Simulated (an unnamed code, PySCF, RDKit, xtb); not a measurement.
# C4H8SSeSi: which of the isomers drawn lies lowest?, part 2 of 3

A sample of isomers of C4H8SSeSi is drawn. Aim: find which of them has the lowest free energy at 298.15 K, then its properties. The sample is small against all isomers, and the most stable one of this formula need not be in it.

xtb, the unnamed code and PySCF; isolated molecules. Earlier steps stand in the parts before.

### 6 Ranking at B3LYP/def2-SVP

```csv
label,spin,r2SCAN-D4/def2-SVP (kcal/mol),"B3LYP/def2-SVP, relaxed (kcal/mol)",time
c234b,singlet,0.0,0.0,86 s
c900a,singlet,28.8,25.2,59 s
c649c,singlet,38.5,38.0,50 s
```

c234b: Bond lengths: C1–C2 1.501 Å, C2–C3 1.345 Å, C3–C4 1.505 Å, C2–S5 1.808 Å, C4–Si7 1.904 Å, S5–Si7 2.172 Å, Se6–Si7 2.304 Å, C1–H8 1.103 Å, C1–H9 1.103 Å, C1–H10 1.100 Å, C3–H11 1.096 Å, C4–H12 1.104 Å, C4–H13 1.107 Å, Si7–H14 1.488 Å, Se6–H15 1.477 Å. Some angles: C1–C2–C3 125.5°, C1–C2–S5 114.7°, C3–C2–S5 119.8°, C2–C3–C4 122.1°, C3–C4–Si7 107.5°, C2–S5–Si7 92.3°, C4–Si7–S5 97.0°, C4–Si7–Se6 116.0°, S5–Si7–Se6 115.0°, C2–C1–H8 111.1°.

c900a: Bond lengths: C1–C2 1.456 Å, C2–C3 1.221 Å, C4–Se6 1.979 Å, C3–Si7 1.827 Å, S5–Si7 2.173 Å, Se6–Si7 2.287 Å, C1–H8 1.103 Å, C1–H9 1.102 Å, C1–H10 1.103 Å, Si7–H11 1.487 Å, S5–H12 1.354 Å, C4–H13 1.097 Å, C4–H14 1.098 Å, C4–H15 1.097 Å. Some angles: C1–C2–C3 179.7°, C2–C3–Si7 179.3°, C4–Se6–Si7 98.1°, C3–Si7–S5 108.5°, C3–Si7–Se6 113.6°, S5–Si7–Se6 108.4°, C2–C1–H8 111.2°, C2–C1–H9 111.0°, C2–C1–H10 111.1°, Se6–C4–H13 110.1°.

c649c: Bond lengths: C2–C3 1.506 Å, C2–C4 1.316 Å, C4–S5 1.570 Å, C2–Se6 1.955 Å, C1–Si7 1.881 Å, Se6–Si7 2.321 Å, C1–H8 1.101 Å, C1–H9 1.101 Å, C1–H10 1.103 Å, Si7–H11 1.493 Å, Si7–H12 1.493 Å, C3–H13 1.101 Å, C3–H14 1.103 Å, C3–H15 1.103 Å. Some angles: C3–C2–C4 126.6°, C3–C2–Se6 119.6°, C4–C2–Se6 113.8°, C2–C4–S5 179.7°, C2–Se6–Si7 97.0°, C1–Si7–Se6 112.7°, C2–C3–H13 111.0°, C2–C3–H14 110.7°, C2–C3–H15 110.8°, C1–Si7–H11 110.6°.

### 7 Are they minima? Harmonic frequencies

The lowest few in one piece go on as finalists. In this search the thermal terms come from GFN2-xTB at its own nearest minimum. The first, c234b:

start.xyz reads:

```xyz
15
c234b
C     -2.141452     0.244458    -1.493271
C     -0.907869    -0.606110    -1.579780
C     -0.867778    -1.885120    -1.995209
C      0.419287    -2.662051    -2.071076
S      0.615977     0.220865    -1.068454
Se     2.615494    -2.423563     0.739791
Si     1.773128    -1.608544    -1.244325
H     -2.308448     0.597017    -0.461570
H     -2.049646     1.142042    -2.128043
H     -3.027127    -0.321637    -1.818629
H     -1.802513    -2.373310    -2.293655
H      0.336934    -3.652934    -1.592232
H      0.708462    -2.856282    -3.121967
H      3.002177    -1.414931    -2.059584
H      1.287184    -2.483290     1.382127
```

Command:

```bash
$ xtb start.xyz --gfn 2 --ohess tight
```

What it wrote, cut to the lines that bear on the results:

```text
[...]
         ::                     SUMMARY                     ::
         :::::::::::::::::::::::::::::::::::::::::::::::::::::
         :: total energy             -20.821898551194 Eh    ::
         :: gradient norm              0.000090620216 Eh/a0 ::
         :: HOMO-LUMO gap              3.737896153289 eV    ::
         ::.................................................::
         :: SCC energy               -21.059845958524 Eh    ::
         :: -> isotropic ES            0.027577689369 Eh    ::
         :: -> anisotropic ES          0.001243940797 Eh    ::
         :: -> anisotropic XC          0.007719670558 Eh    ::
         :: -> dispersion             -0.013747043948 Eh    ::
         :: repulsion energy           0.237947407330 Eh    ::
         :: add. restraining           0.000000000000 Eh    ::
         :: total charge               0.000000000000 e     ::
         :::::::::::::::::::::::::::::::::::::::::::::::::::::
[...]
          | TOTAL ENERGY              -20.821898551216 Eh   |
          | TOTAL ENTHALPY            -20.707182466368 Eh   |
          | TOTAL FREE ENERGY         -20.754991610840 Eh   |
          | GRADIENT NORM               0.000090593600 Eh/α |
[...]
```

### 8 Thermal terms of the finalists

As xtb prints them, at 298.15 K, with its own treatment of low modes:

```
label                 SMILES     spin  lowest mode (cm⁻¹)  zero-point (kcal/mol)  G − E (kcal/mol)
c234b  CC1=CC[Si@H]([SeH])S1  singlet                  35                   65.0              42.0
c900a     CC#C[Si@H](S)[Se]C  singlet                 27i                   63.1              38.7
c649c    C[SiH2][Se]C(C)=C=S  singlet                  19                   63.6              39.1
```

c900a keeps an imaginary mode, a small one that points to a nearly free motion; the harmonic terms are rough for it.

### 9 The final energy

Each finalist gets a single point at CCSD(T)/def2-SVP + MP2/def2-TZVPP - MP2/def2-SVP.

c234b, CCSD(T)/def2-SVP:

input.yaml reads:

```yaml
crystal:
  periodic: [false, false, false]
  atoms:
    - symbol: C
      position_ang: [-2.141452, 0.244458, -1.493271]
    - symbol: C
      position_ang: [-0.907869, -0.606110, -1.579780]
    - symbol: C
      position_ang: [-0.867778, -1.885120, -1.995209]
    - symbol: C
      position_ang: [0.419287, -2.662051, -2.071076]
    - symbol: S
      position_ang: [0.615977, 0.220865, -1.068454]
    - symbol: Se
      position_ang: [2.615494, -2.423563, 0.739791]
    - symbol: Si
      position_ang: [1.773128, -1.608544, -1.244325]
    - symbol: H
      position_ang: [-2.308448, 0.597017, -0.461570]
    - symbol: H
      position_ang: [-2.049646, 1.142042, -2.128043]
    - symbol: H
      position_ang: [-3.027127, -0.321637, -1.818629]
    - symbol: H
      position_ang: [-1.802513, -2.373310, -2.293655]
    - symbol: H
      position_ang: [0.336934, -3.652934, -1.592232]
    - symbol: H
      position_ang: [0.708462, -2.856282, -3.121967]
    - symbol: H
      position_ang: [3.002177, -1.414931, -2.059584]
    - symbol: H
      position_ang: [1.287184, -2.483290, 1.382127]
basis:
  gaussian: {orbitals: def2-SVP}
correlation: {method: ccsd_t, frozen_orbitals: {H: 0, C: 1, Si: 5, S: 5, Se: 9}}
```

Command:

```bash
$ dft run input.yaml --threads 4 --pin off --max-ram 7830MiB --events-out events.jsonl --progress --plain --runs-dir runs
```

What it wrote, cut to the lines that bear on the results:

```text
Warning: RAYON_NUM_THREADS=4 ignored (pool sized by the plan → 4); use --threads N
Functional definition: HF
  name "HF"
[...]
1635 factors; integrals over basis functions are off by at most 1.3e-3 eV
[...]
mean field -88215.46154057 eV, -3241.8584170285 hartree, gradient 4.3e-6 eV, S^2 0.000000; 0 other end points of the search recorded, 0 dependent functions left out
23 core orbitals not correlated: weight in the atoms' cores, before any rotation towards them, 1.000 or more for the frozen orbitals, at most 0.000 for the correlated occupied ones
reference -88215.46154057 eV, -3241.8584170285 hartree; 25, 25 occupied and 116, 116 virtual orbitals, 1635 factors
second order -27.34871194 eV of doubles, -0.00000000 eV of singles
cycle   1  -28.20928685 eV  change   -8.6e-1 eV  update   1.2e-1
[...]
cycle   8  -29.12531527 eV  change   -2.4e-5 eV  update   6.2e-5
perturbative correction -1.04301771 eV, -0.0383301939 hartree
Total energy: -88245.62987355 eV, -3242.9670828168 hartree
```

Run time: 51 s. Hardware: 4 threads of Arm Neoverse V1, shared host; peak memory 1.6 GiB.

### 10 c234b at MP2/def2-TZVPP

input.yaml, as its differences from that of step 9:

```diff
@@ -1 +1,4 @@
+basis:
+  gaussian:
+    orbitals: def2-TZVPP
 crystal:
@@ -33,4 +36,7 @@
       position_ang: [1.287184, -2.483290, 1.382127]
-basis:
-  gaussian: {orbitals: def2-SVP}
-correlation: {method: ccsd_t, frozen_orbitals: {H: 0, C: 1, Si: 5, S: 5, Se: 9}}
+correlation:
+  method: mp2
+  frozen_orbitals: {H: 0, C: 1, Si: 5, S: 5, Se: 9}
+magnetization:
+  spin_polarized: false
+  initial_magnetization: 0
```

Command:

```bash
$ dft run input.yaml --threads 4 --pin off --max-ram 7830MiB --events-out events.jsonl --progress --plain --runs-dir runs
```

What it wrote, cut to the lines that bear on the results:

```text
Warning: RAYON_NUM_THREADS=4 ignored (pool sized by the plan → 4); use --threads N
Functional definition: HF
  name "HF"
[...]
2191 factors; integrals over basis functions are off by at most 1.1e-3 eV
[...]
mean field -88234.76809466 eV, -3242.5679198048 hartree, gradient 1.8e-6 eV, S^2 0.000000; 0 other end points of the search recorded, 0 dependent functions left out
23 core orbitals not correlated: weight in the atoms' cores, before any rotation towards them, 1.000 or more for the frozen orbitals, at most 0.000 for the correlated occupied ones
reference -88234.76809466 eV, -3242.5679198048 hartree; 25, 25 occupied and 320, 320 virtual orbitals, 2191 factors
second order -33.42140297 eV of doubles, -0.00000000 eV of singles
Total energy: -88268.18949763 eV, -3243.7961337100 hartree
```

It took 15 s on 4 threads of Arm Neoverse V1, shared host; peak memory 1.5 GiB.

### 11 c900a at CCSD(T)/def2-SVP

input.yaml reads:

```yaml
crystal:
  periodic: [false, false, false]
  atoms:
    - {symbol: C, position_ang: [-2.066680, -2.246954, -1.738367]}
    - {symbol: C, position_ang: [-1.024149, -1.241910, -1.892951]}
    - {symbol: C, position_ang: [-0.147065, -0.403131, -2.026408]}
    - {symbol: C, position_ang: [-0.967795, 2.991886, -3.420505]}
    - {symbol: S, position_ang: [1.264416, 2.053001, -0.428549]}
    - {symbol: Se, position_ang: [0.778600, 2.268134, -4.006334]}
    - {symbol: Si, position_ang: [1.153854, 0.861690, -2.241946]}
    - {symbol: H, position_ang: [-2.246398, -2.473633, -0.674443]}
    - {symbol: H, position_ang: [-1.787655, -3.187328, -2.241601]}
    - {symbol: H, position_ang: [-3.018343, -1.900915, -2.174398]}
    - {symbol: H, position_ang: [2.448180, 0.203603, -2.562417]}
    - {symbol: H, position_ang: [0.821251, 1.063321, 0.382485]}
    - {symbol: H, position_ang: [-1.733739, 2.206943, -3.457448]}
    - {symbol: H, position_ang: [-1.220402, 3.793966, -4.126175]}
    - {symbol: H, position_ang: [-0.882980, 3.399615, -2.405426]}
basis:
  gaussian:
    orbitals: def2-SVP
magnetization:
  spin_polarized: false
correlation:
  method: ccsd_t
  frozen_orbitals: {H: 0, C: 1, Si: 5, S: 5, Se: 9}
```

Command:

```bash
$ dft run input.yaml --threads 4 --pin off --max-ram 7830MiB --events-out events.jsonl --progress --plain --runs-dir runs
```

What it wrote, cut to the lines that bear on the results:

```text
Warning: RAYON_NUM_THREADS=4 ignored (pool sized by the plan → 4); use --threads N
Functional definition: HF
  name "HF"
[...]
1637 factors; integrals over basis functions are off by at most 1.2e-3 eV
[...]
mean field -88214.55966451 eV, -3241.8252736948 hartree, gradient 9.9e-6 eV, S^2 0.000000; 0 other end points of the search recorded, 0 dependent functions left out
23 core orbitals not correlated: weight in the atoms' cores, before any rotation towards them, 1.000 or more for the frozen orbitals, at most 0.000 for the correlated occupied ones
reference -88214.55966451 eV, -3241.8252736948 hartree; 25, 25 occupied and 116, 116 virtual orbitals, 1637 factors
second order -27.07071728 eV of doubles, -0.00000000 eV of singles
cycle   1  -27.87337701 eV  change   -8.0e-1 eV  update   1.3e-1
[...]
cycle   9  -28.84523678 eV  change    4.3e-6 eV  update   1.8e-5
perturbative correction -1.01148307 eV, -0.0371713173 hartree
Total energy: -88244.41638436 eV, -3242.9224879116 hartree
```

Wall time 52 s (4 threads of Arm Neoverse V1, shared host); peak memory 1.6 GiB.

### 12 Putting it together

Energies in kcal/mol from c234b; G adds the thermal terms to the CCSD(T)/def2-SVP + MP2/def2-TZVPP - MP2/def2-SVP energy. The columns left of the relaxed level are at the tight-binding geometries.

| label | SMILES | spin | GFN2-xTB | HF/STO-3G | r2SCAN-D4/def2-SVP | B3LYP/def2-SVP | HF/def2-SVP | MP2/def2-SVP | CCSD(T)/def2-SVP + MP2/def2-TZVPP - MP2/def2-SVP | G | share at equilibrium | T1 |
| --- | --- | --- | --- | --- | --- | --- | --- | --- | --- | --- | --- | --- |
| c234b | CC1=CC[Si@H]([SeH])S1 | singlet | 0.0 | 0.0 | 0.0 | 0.0 | 0.0 | 0.0 | 0.0 | 0.0 | 100.0 % | 0.010 |
| c900a | CC#C[Si@H](S)[Se]C | singlet | 31.1 | 39.5 | 28.8 | 25.2 | 20.8 | 27.2 | 24.1 | 20.8 | < 0.1 % | 0.010 |
| c649c | C[SiH2][Se]C(C)=C=S | singlet | 39.9 | 56.5 | 38.5 | 38.0 | 44.3 | 41.1 | 41.3 | 38.4 | < 0.1 % | 0.013 |

Lowest found: c234b, `CC1=CC[Si@H]([SeH])S1`, a singlet. Bond lengths: C1–C2 1.501 Å, C2–C3 1.345 Å, C3–C4 1.505 Å, C2–S5 1.808 Å, C4–Si7 1.904 Å, S5–Si7 2.172 Å, Se6–Si7 2.304 Å, C1–H8 1.103 Å, C1–H9 1.103 Å, C1–H10 1.100 Å, C3–H11 1.096 Å, C4–H12 1.104 Å, C4–H13 1.107 Å, Si7–H14 1.488 Å, Se6–H15 1.477 Å. Some angles: C1–C2–C3 125.5°, C1–C2–S5 114.7°, C3–C2–S5 119.8°, C2–C3–C4 122.1°, C3–C4–Si7 107.5°, C2–S5–Si7 92.3°, C4–Si7–S5 97.0°, C4–Si7–Se6 116.0°, S5–Si7–Se6 115.0°, C2–C1–H8 111.1°.

```xyz
15

C    -2.1415    0.2445   -1.4933
C    -0.9079   -0.6061   -1.5798
C    -0.8678   -1.8851   -1.9952
C     0.4193   -2.6621   -2.0711
S     0.6160    0.2209   -1.0685
Se    2.6155   -2.4236    0.7398
Si    1.7731   -1.6085   -1.2443
H    -2.3084    0.5970   -0.4616
H    -2.0496    1.1420   -2.1280
H    -3.0271   -0.3216   -1.8186
H    -1.8025   -2.3733   -2.2937
H     0.3369   -3.6529   -1.5922
H     0.7085   -2.8563   -3.1220
H     3.0022   -1.4149   -2.0596
H     1.2872   -2.4833    1.3821
```

### 13 Density, orbitals and dipole (PBE0/def2-SVPD)

input.yaml reads:

```yaml
crystal:
  periodic: [false, false, false]
  atoms:
    - {symbol: C, position_ang: [-2.141452, 0.244458, -1.493271]}
    - {symbol: C, position_ang: [-0.907869, -0.606110, -1.579780]}
    - {symbol: C, position_ang: [-0.867778, -1.885120, -1.995209]}
    - {symbol: C, position_ang: [0.419287, -2.662051, -2.071076]}
    - {symbol: S, position_ang: [0.615977, 0.220865, -1.068454]}
    - {symbol: Se, position_ang: [2.615494, -2.423563, 0.739791]}
    - {symbol: Si, position_ang: [1.773128, -1.608544, -1.244325]}
    - {symbol: H, position_ang: [-2.308448, 0.597017, -0.461570]}
    - {symbol: H, position_ang: [-2.049646, 1.142042, -2.128043]}
    - {symbol: H, position_ang: [-3.027127, -0.321637, -1.818629]}
    - {symbol: H, position_ang: [-1.802513, -2.373310, -2.293655]}
    - {symbol: H, position_ang: [0.336934, -3.652934, -1.592232]}
    - {symbol: H, position_ang: [0.708462, -2.856282, -3.121967]}
    - {symbol: H, position_ang: [3.002177, -1.414931, -2.059584]}
    - {symbol: H, position_ang: [1.287184, -2.483290, 1.382127]}
basis:
  gaussian:
    orbitals: def2-SVPD
hamiltonian:
  xc: pbe0
output:
  forces: true
  orbitals: {seedname: orbitals}
```

Command:

```bash
$ dft run input.yaml --threads 4 --pin off --max-ram 7830MiB --events-out events.jsonl --progress --plain --runs-dir runs
```

What it wrote, cut to the lines that bear on the results:

```text
Warning: RAYON_NUM_THREADS=4 ignored (pool sized by the plan → 4); use --threads N
Functional definition: PBE0
  name "PBE0"
[...]
2307 factors; integrals over basis functions are off by at most 1.1e-3 eV
[...]
mean field -88306.32607536 eV, -3245.1976270918 hartree, gradient 1.7e-5 eV, S^2 0.000000; 0 other end points of the search recorded, 0 dependent functions left out
[...]
Atom 10 at    -1.802513    -2.373310    -2.293655 Å, force     0.049868     0.040689     0.024760 eV/Å
Atom 11 at     0.336934    -3.652934    -1.592232 Å, force    -0.011456     0.073512    -0.014320 eV/Å
Atom 12 at     0.708462    -2.856282    -3.121967 Å, force    -0.030779     0.036983     0.074262 eV/Å
Atom 13 at     3.002177    -1.414931    -2.059584 Å, force     0.024028     0.017826    -0.007103 eV/Å
Atom 14 at     1.287184    -2.483290     1.382127 Å, force     0.078937     0.009290    -0.058475 eV/Å
Dipole moment:    -0.363504    -0.220399    -0.212679 e Å
```

Wall time 9.3 s (4 threads of Arm Neoverse V1, shared host); peak memory 1 GiB.

### 14 Electronic excitations (TD-PBE0/def2-SVPD)

An in-house driver calls PySCF's response routines at TD-PBE0/def2-SVPD; it has no typed input.

What it wrote:

```text
coarse grid: 60560 points
cycle   1  E = -3245.1585583774  dE = -2.371e-01  |g| = 3.675e-01  |ddm| = 6.963e+00
cycle   2  E = -3245.1583027808  dE =  2.556e-04  |g| = 3.708e-01  |ddm| = 1.443e+00
cycle   3  E = -3245.1961637509  dE = -3.786e-02  |g| = 7.479e-02  |ddm| = 7.583e-01
cycle   4  E = -3245.1973873186  dE = -1.224e-03  |g| = 3.403e-02  |ddm| = 1.954e-01
cycle   5  E = -3245.1976943563  dE = -3.070e-04  |g| = 1.026e-02  |ddm| = 8.595e-02
cycle   6  E = -3245.1977207048  dE = -2.635e-05  |g| = 3.241e-03  |ddm| = 3.286e-02
cycle   7  E = -3245.1977238084  dE = -3.104e-06  |g| = 5.731e-04  |ddm| = 8.377e-03
final grid: 124560 points
cycle   8  E = -3245.1976935678  dE =  6.812e-10  |g| = 7.901e-04  |ddm| = 1.044e-02
cycle   9  E = -3245.1976933491  dE =  2.187e-07  |g| = 1.171e-03  |ddm| = 5.852e-03
cycle  10  E = -3245.1976937453  dE = -3.961e-07  |g| = 5.214e-05  |ddm| = 3.597e-03
cycle  11  E = -3245.1976937461  dE = -8.067e-10  |g| = 1.075e-05  |ddm| = 1.354e-04
converged SCF energy = -3245.1976937461

Static polarisability (au): isotropic 123.407, principal 100.422 119.408 150.389

Singlet excitations
state   eV       nm        f      main configurations
  1   4.9770    249.1   0.02358   H->L 0.82, H->L+3 0.10
  2   5.2301    237.1   0.02613   H->L+1 0.45, H->L+3 0.18, H->L+4 0.17
  3   5.2879    234.5   0.00080   H-1->L 0.62, H-1->L+1 0.12, H->L+1 0.11
  4   5.3525    231.6   0.01277   H->L+1 0.38, H->L+3 0.22, H-1->L 0.17
  5   5.5096    225.0   0.01405   H->L+3 0.38, H->L+4 0.38, H->L+2 0.18
  6   5.7168    216.9   0.01550   H-1->L+1 0.71, H-1->L+2 0.11, H-1->L 0.08
  7   5.7842    214.3   0.07899   H->L+2 0.61, H->L+4 0.20
  8   5.9449    208.6   0.01569   H->L+5 0.85

Triplet excitations (Tamm-Dancoff, eV): 3.8006 4.6746 4.8829
```

The roots found:

```
excited state  energy (eV)  strength
            1        4.977    0.0236
            2        5.230    0.0261
            3        5.288    0.0008
            4        5.353    0.0128
            5        5.510    0.0140
            6        5.717    0.0155
            7        5.784    0.0790
            8        5.945    0.0157
```

(Continued in part 3 of 3.)
